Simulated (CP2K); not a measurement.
# CH6O2Si (SMILES C[SiH](O)O) at BLYP-D3(BJ)/DZVP-MOLOPT-SR-GTH (core potential), part 2 of 2

CP2K 2026.2. The steps go on from the part before.

## (3) The distorted shape, same level

File mol.inp:

```
&GLOBAL
 PROJECT_NAME mol
 RUN_TYPE ENERGY
 PRINT_LEVEL MEDIUM
&END GLOBAL
&FORCE_EVAL
 METHOD QUICKSTEP
 &DFT
  BASIS_SET_FILE_NAME BASIS_MOLOPT
  POTENTIAL_FILE_NAME GTH_POTENTIALS
  CHARGE 0
  MULTIPLICITY 1
  &QS
   METHOD GPW
   EPS_DEFAULT 1.0E-10
  &END QS
  &MGRID
   CUTOFF 400
   REL_CUTOFF 50
   NGRIDS 4
  &END MGRID
  ! no periodic images
  &POISSON
   PERIODIC NONE
   POISSON_SOLVER MULTIPOLE
  &END POISSON
  ! self-consistent field
  &SCF
   SCF_GUESS ATOMIC
   EPS_SCF 1.0E-06
   MAX_SCF 40
   &OT ON
    MINIMIZER DIIS
    PRECONDITIONER FULL_ALL
   &END OT
   &OUTER_SCF
    EPS_SCF 1.0E-06
    MAX_SCF 10
   &END OUTER_SCF
  &END SCF
  &XC
   &XC_FUNCTIONAL BLYP
   &END XC_FUNCTIONAL
   &VDW_POTENTIAL
    POTENTIAL_TYPE PAIR_POTENTIAL
    &PAIR_POTENTIAL
     TYPE DFTD3(BJ)
     PARAMETER_FILE_NAME dftd3.dat
     REFERENCE_FUNCTIONAL BLYP
     R_CUTOFF 15
    &END PAIR_POTENTIAL
   &END VDW_POTENTIAL
  &END XC
  ! extra output
  &PRINT
   &MOMENTS
    PERIODIC F
    REFERENCE COM
    MAX_MOMENT 1
   &END MOMENTS
   &MO_CUBES
    NLUMO 5
    NHOMO -1
    WRITE_CUBE F
   &END MO_CUBES
   &HIRSHFELD OFF
   &END HIRSHFELD
  &END PRINT
 &END DFT
 &SUBSYS
  ! box in angstrom
  &CELL
   ABC [angstrom] 10.5 9.7 10.3
   PERIODIC NONE
  &END CELL
  &COORD
   UNIT bohr
   C     -2.2845239     0.6171846    -0.5395470
   Si     1.1368252     0.3000885     0.1279042
   O      1.3879698    -2.2245856     1.9307029
   O      2.8517517     0.0704868    -2.4579970
   H     -3.0179266    -1.0790336    -1.4640011
   H     -3.5024184     0.9242650     1.4754982
   H     -2.6462175     2.2347901    -1.7697588
   H      2.2160478     2.5486736     1.4089496
   H      3.0341103    -2.6231288     2.5713201
   H      2.4116345    -1.2260543    -3.6434222
  &END COORD
  &TOPOLOGY
   &CENTER_COORDINATES
   &END CENTER_COORDINATES
  &END TOPOLOGY
  &KIND C
   BASIS_SET DZVP-MOLOPT-SR-GTH-q4
   POTENTIAL GTH-BLYP-q4
  &END KIND
  &KIND Si
   BASIS_SET DZVP-MOLOPT-SR-GTH-q4
   POTENTIAL GTH-BLYP-q4
  &END KIND
  &KIND O
   BASIS_SET DZVP-MOLOPT-SR-GTH-q6
   POTENTIAL GTH-BLYP-q6
  &END KIND
  &KIND H
   BASIS_SET DZVP-MOLOPT-SR-GTH-q1
   POTENTIAL GTH-BLYP-q1
  &END KIND
 &END SUBSYS
&END FORCE_EVAL
```

Command:

```bash
$ OMP_NUM_THREADS=1 cp2k.psmp mol.inp > mol.out
```

Output:

```text
CP2K| version string:                                       CP2K version 2026.2
 CP2K| Input file name                                                   mol.inp

 GLOBAL| Basis set file name                                        BASIS_MOLOPT
 GLOBAL| Potential file name                                      GTH_POTENTIALS
 GLOBAL| Coordinate file name                                      __STD_INPUT__
 GLOBAL| Method name                                                        CP2K
 GLOBAL| Project name                                                        mol
 GLOBAL| Run type                                                         ENERGY
 GLOBAL| FFT library                                                       FFTW3
 GLOBAL| Diagonalization library                                       ScaLAPACK
 GLOBAL| Global print level                                               MEDIUM
 GLOBAL| Total number of message passing processes                             1
 GLOBAL| Number of threads for this process                                    1
 GLOBAL| CPU model name                     Intel(R) Xeon(R) Processor @ 2.70GHz

 CELL| Volume [angstrom^3]:                                          1049.055000
 CELL| Vector a [angstrom]:      10.500     0.000     0.000   |a| =    10.500000
 CELL| Vector b [angstrom]:       0.000     9.700     0.000   |b| =     9.700000
 CELL| Vector c [angstrom]:       0.000     0.000    10.300   |c| =    10.300000
 CELL| Angle (b,c), alpha [degree]:                                    90.000000
 CELL| Angle (a,c), beta  [degree]:                                    90.000000
 CELL| Angle (a,b), gamma [degree]:                                    90.000000
 CELL| Numerically orthorhombic:                                             YES
 CELL| Periodicity                                                          NONE

 GENERATE|  Preliminary Number of Bonds generated:                             0
 GENERATE|  Achieved consistency in connectivity generation.

 PW_GRID| Information for grid number                                          1
 PW_GRID| Cutoff [a.u.]                                                     28.9
 PW_GRID| spherical cutoff:                                                   NO
 PW_GRID|   Bounds   1              0      49                Points:          50
 PW_GRID|   Bounds   2              0      49                Points:          50
 PW_GRID|   Bounds   3              0      49                Points:          50
 PW_GRID| Volume element (a.u.^3)  0.5663E-01     Volume (a.u.^3)      7079.3741
 PW_GRID| Grid span                                                    HALFSPACE

 DFT| Spin restricted Kohn-Sham (RKS) calculation                            RKS
 DFT| Multiplicity                                                             1
 DFT| Number of spin states                                                    1
 DFT| Charge                                                                   0
 DFT| Self-interaction correction (SIC)                                       NO
 DFT| Cutoffs: density                                              1.000000E-10
 DFT|          gradient                                             1.000000E-10
 DFT|          tau                                                  1.000000E-10
 DFT|          cutoff_smoothing_range                               0.000000E+00
 DFT| XC density smoothing                                                  NONE
 DFT| XC derivatives                                                          PW

 FUNCTIONAL| BECKE88:
 FUNCTIONAL| LYP:

 vdW POTENTIAL|                                                   Pair Potential
 vdW POTENTIAL|          DFT-D3 (Version 3.1)
 vdW POTENTIAL|          Potential Form: S. Grimme et al, JCP 132: 154104 (2010)
 vdW POTENTIAL|          BJ Damping: S. Grimme et al, JCC 32: 1456 (2011)
 vdW POTENTIAL|          Cutoff Radius [Bohr]:                             28.35
 vdW POTENTIAL|          s6 Scaling Factor:                               1.0000
 vdW POTENTIAL|          a1 Damping Factor:                               0.4298
 vdW POTENTIAL|          s8 Scaling Factor:                               2.6996
 vdW POTENTIAL|          a2 Damping Factor:                               4.2359
 vdW POTENTIAL|          Cutoff for CN calculation:                   0.1000E-05

 QS| Method:                                                                 GPW
 QS| Density plane wave grid type                        NON-SPHERICAL FULLSPACE
 QS| Number of grid levels:                                                    4
 QS| Density cutoff [a.u.]:                                                200.0
 QS| Multi grid cutoff [a.u.]: 1) grid level                               200.0
 QS|                           2) grid level                                66.7
 QS|                           3) grid level                                22.2
 QS|                           4) grid level                                 7.4
 QS| Grid level progression factor:                                          3.0
 QS| Relative density cutoff [a.u.]:                                        25.0
 QS| Interaction thresholds: eps_pgf_orb:                                1.0E-05
 QS|                         eps_filter_matrix:                          0.0E+00
 QS|                         eps_core_charge:                            1.0E-12
 QS|                         eps_rho_gspace:                             1.0E-10
 QS|                         eps_rho_rspace:                             1.0E-10
 QS|                         eps_gvg_rspace:                             1.0E-05
[... 172 lines left out ...]
  Step     Update method      Time    Convergence         Total energy    Change
[... 1 line left out ...]
  Decoupling Energy:                                               0.0002755330
[... 1 line left out ...]
  Decoupling Energy:                                               0.0003317586
[... 1 line left out ...]
  Decoupling Energy:                                               0.0002795912
[... 1 line left out ...]
  Decoupling Energy:                                               0.0001127236
[... 1 line left out ...]
  Decoupling Energy:                                               0.0000387688
[... 1 line left out ...]
  Decoupling Energy:                                               0.0000978552
[... 1 line left out ...]
  Decoupling Energy:                                               0.0000733838
[... 1 line left out ...]
  Decoupling Energy:                                               0.0000671978
[... 1 line left out ...]
  Decoupling Energy:                                               0.0000665791
[... 1 line left out ...]
  Decoupling Energy:                                               0.0000679558
[... 1 line left out ...]
  Decoupling Energy:                                               0.0000683089
[... 1 line left out ...]
  Decoupling Energy:                                               0.0000672196
[... 1 line left out ...]
  Decoupling Energy:                                               0.0000672907
[... 1 line left out ...]
  Decoupling Energy:                                               0.0000674490
    14 OT DIIS     0.15E+00    2.6     0.00010757       -45.2559619078 -1.08E-06
  Decoupling Energy:                                               0.0000673157
    15 OT DIIS     0.15E+00    2.6     0.00008005       -45.2559623078 -4.00E-07
  Decoupling Energy:                                               0.0000673496
    16 OT DIIS     0.15E+00    2.7     0.00004723       -45.2559624813 -1.74E-07
  Decoupling Energy:                                               0.0000673178
    17 OT DIIS     0.15E+00    2.6     0.00003464       -45.2559625341 -5.28E-08
  Decoupling Energy:                                               0.0000673532
    18 OT DIIS     0.15E+00    2.6     0.00001891       -45.2559625587 -2.46E-08
  Decoupling Energy:                                               0.0000673713
    19 OT DIIS     0.15E+00    2.8     0.00001093       -45.2559625688 -1.01E-08
  Decoupling Energy:                                               0.0000673490
    20 OT DIIS     0.15E+00    2.8     0.00000578       -45.2559625725 -3.69E-09
  Decoupling Energy:                                               0.0000673540
    21 OT DIIS     0.15E+00    2.5     0.00000391       -45.2559625740 -1.52E-09
  Decoupling Energy:                                               0.0000673602
    22 OT DIIS     0.15E+00    2.3     0.00000260       -45.2559625745 -4.59E-10
  Decoupling Energy:                                               0.0000673571
    23 OT DIIS     0.15E+00    2.2     0.00000140       -45.2559625748 -2.56E-10
  Decoupling Energy:                                               0.0000673581
    24 OT DIIS     0.15E+00    2.2     0.00000116       -45.2559625748 -7.31E-11
  Decoupling Energy:                                               0.0000673574
    25 OT DIIS     0.15E+00    2.2     0.00000082       -45.2559625749 -4.58E-11

  *** SCF run converged in    25 steps ***

  Electronic density on regular grids:        -26.0000000003       -0.0000000003
  Core density on regular grids:               25.9999999982       -0.0000000018
  Total charge density on r-space grids:       -0.0000000021
  Total charge density g-space grids:          -0.0000000021

  Overlap energy of the core charge distribution:               0.00000064705169
  Self energy of the core charge distribution:               -115.51116183219189
  Core Hamiltonian energy:                                     33.48119907413098
  Hartree energy:                                              48.91863937701297
  Exchange-correlation energy:                                -12.13106406576698
  Dispersion energy:                                           -0.01357577511097

  Total energy:                                               -45.25596257487419

  outer SCF iter =    1 RMS gradient =   0.82E-06 energy =        -45.2559625749
  outer SCF loop converged in   1 iterations or   25 steps

 !-----------------------------------------------------------------------------!
                     Mulliken Population Analysis

 #  Atom  Element  Kind  Atomic population                           Net charge
       1     C        1          4.397571                             -0.397571
       2     Si       2          3.393662                              0.606338
       3     O        3          6.389686                             -0.389686
[... 6 lines of this table left out ...]
      10     H        4          0.857522                              0.142478
 # Total charge                             26.000000                  0.000000

 !-----------------------------------------------------------------------------!

 ELECTRIC/MAGNETIC MOMENTS
  Reference Point [Bohr]             11.06132660      8.97412919     10.10488568
  Charges
    Electronic=    -26.00000000    Core=    26.00000000    Total=     0.00000000
  Dipoles are based on the traditional operator.
  Dipole moment [Debye]
    X= -0.1626495E+00 Y= -0.6718003E+00 Z= -0.3711281E+00  Total=      0.7845423

  Eigenvalues of the occupied subspace spin            1
 ---------------------------------------------
      -0.92142174     -0.90300853     -0.61569889     -0.50402563
      -0.46696839     -0.37076791     -0.34863799     -0.34447924
      -0.32898669     -0.32034731     -0.27794052     -0.27072201
      -0.25520660
 Fermi Energy [eV] :   -6.944525

  Using OT eigensolver for additional unoccupied orbitals spin            1
  Lowest Eigenvalues of the unoccupied subspace spin            1
 -----------------------------------------------------
 OT| Eigensolver reached convergence in 219 iterations
       0.03963954      0.04361404      0.09625418      0.10621258
       0.13207317

 HOMO - LUMO gap [eV] :    8.023171

 ENERGY| Total FORCE_EVAL ( QS ) energy [hartree]            -45.255962574874189

 MEMORY| Estimated peak process memory [MiB]                                 888

 -------------------------------------------------------------------------------
 ----                             MULTIGRID INFO                            ----
 -------------------------------------------------------------------------------
 count for grid        1:          14079          cutoff [a.u.]          200.00
 count for grid        2:           8942          cutoff [a.u.]           66.67
 count for grid        3:           5972          cutoff [a.u.]           22.22
 count for grid        4:           1352          cutoff [a.u.]            7.41
 total gridlevel count  :          30345

 -------------------------------------------------------------------------------
 -                                                                             -
 -                                T I M I N G                                  -
 -                                                                             -
 -------------------------------------------------------------------------------
 SUBROUTINE                       CALLS  ASD         SELF TIME        TOTAL TIME
                                MAXIMUM       AVERAGE  MAXIMUM  AVERAGE  MAXIMUM
 CP2K                                 1  1.0    0.027    0.027   64.803   64.803
 qs_energies                          1  2.0    0.000    0.000   63.600   63.600
 scf_env_do_scf                       1  3.0    0.000    0.000   61.018   61.018
 scf_env_do_scf_inner_loop           25  4.0    0.004    0.004   58.007   58.007
 qs_ks_update_qs_env                 26  5.0    0.001    0.001   51.076   51.076
 rebuild_ks_matrix                   25  6.0    0.000    0.000   51.071   51.071
 qs_ks_build_kohn_sham_matrix        25  7.0    0.010    0.010   51.071   51.071
 fft_wrap_pw1pw2                    431 10.3    0.030    0.030   39.286   39.286
 fft_wrap_pw1pw2_200                278 11.8    0.751    0.751   38.030   38.030
 qs_vxc_create                       25  8.0    0.002    0.002   35.645   35.645
 xc_vxc_pw_create                    25  9.0    0.601    0.601   35.643   35.643
 xc_pw_derive                       150 11.0    0.007    0.007   25.236   25.236
 fft3d_s                            432 12.3   18.889   18.889   18.937   18.937
 xc_pw_divergence                    25 10.0    0.004    0.004   17.416   17.416
 xc_rho_set_and_dset_create          25 10.0    1.578    1.578   17.177   17.177
 -------------------------------------------------------------------------------

 -------------------------------------------------------------------------------
```

Run time: 66 s. Hardware: 1 thread of Intel Xeon at 2.70GHz, shared host; peak memory 0.87 GiB.

## (4) Summary of results

What follows sums up all 2 parts.

Level: BLYP-D3(BJ)/DZVP-MOLOPT-SR-GTH (core potential).

```
                                                         quantity          value
                                        first shape: total energy   -45.26752 Eh
                                       first shape: dipole moment         0.78 D
                                         first shape: HOMO energy       -6.96 eV
                                         first shape: LUMO energy        1.09 eV
                                       first shape: HOMO–LUMO gap        8.05 eV
                                   first shape: dispersion energy  -35.71 kJ/mol
                                    distorted shape: total energy   -45.25596 Eh
                                   distorted shape: dipole moment         0.78 D
                                     distorted shape: HOMO energy       -6.94 eV
                                     distorted shape: LUMO energy        1.08 eV
                                   distorted shape: HOMO–LUMO gap        8.02 eV
                               distorted shape: dispersion energy  -35.64 kJ/mol
energy change with the C1–H6 bond stretched from 1.093 to 1.257 Å       0.314 eV
```

In words: With the C1–H6 bond stretched from 1.093 to 1.257 Å the energy rises by 0.31 eV (30.3 kJ/mol). The first shape isn't relaxed at this level, so the change isn't measured from a minimum.
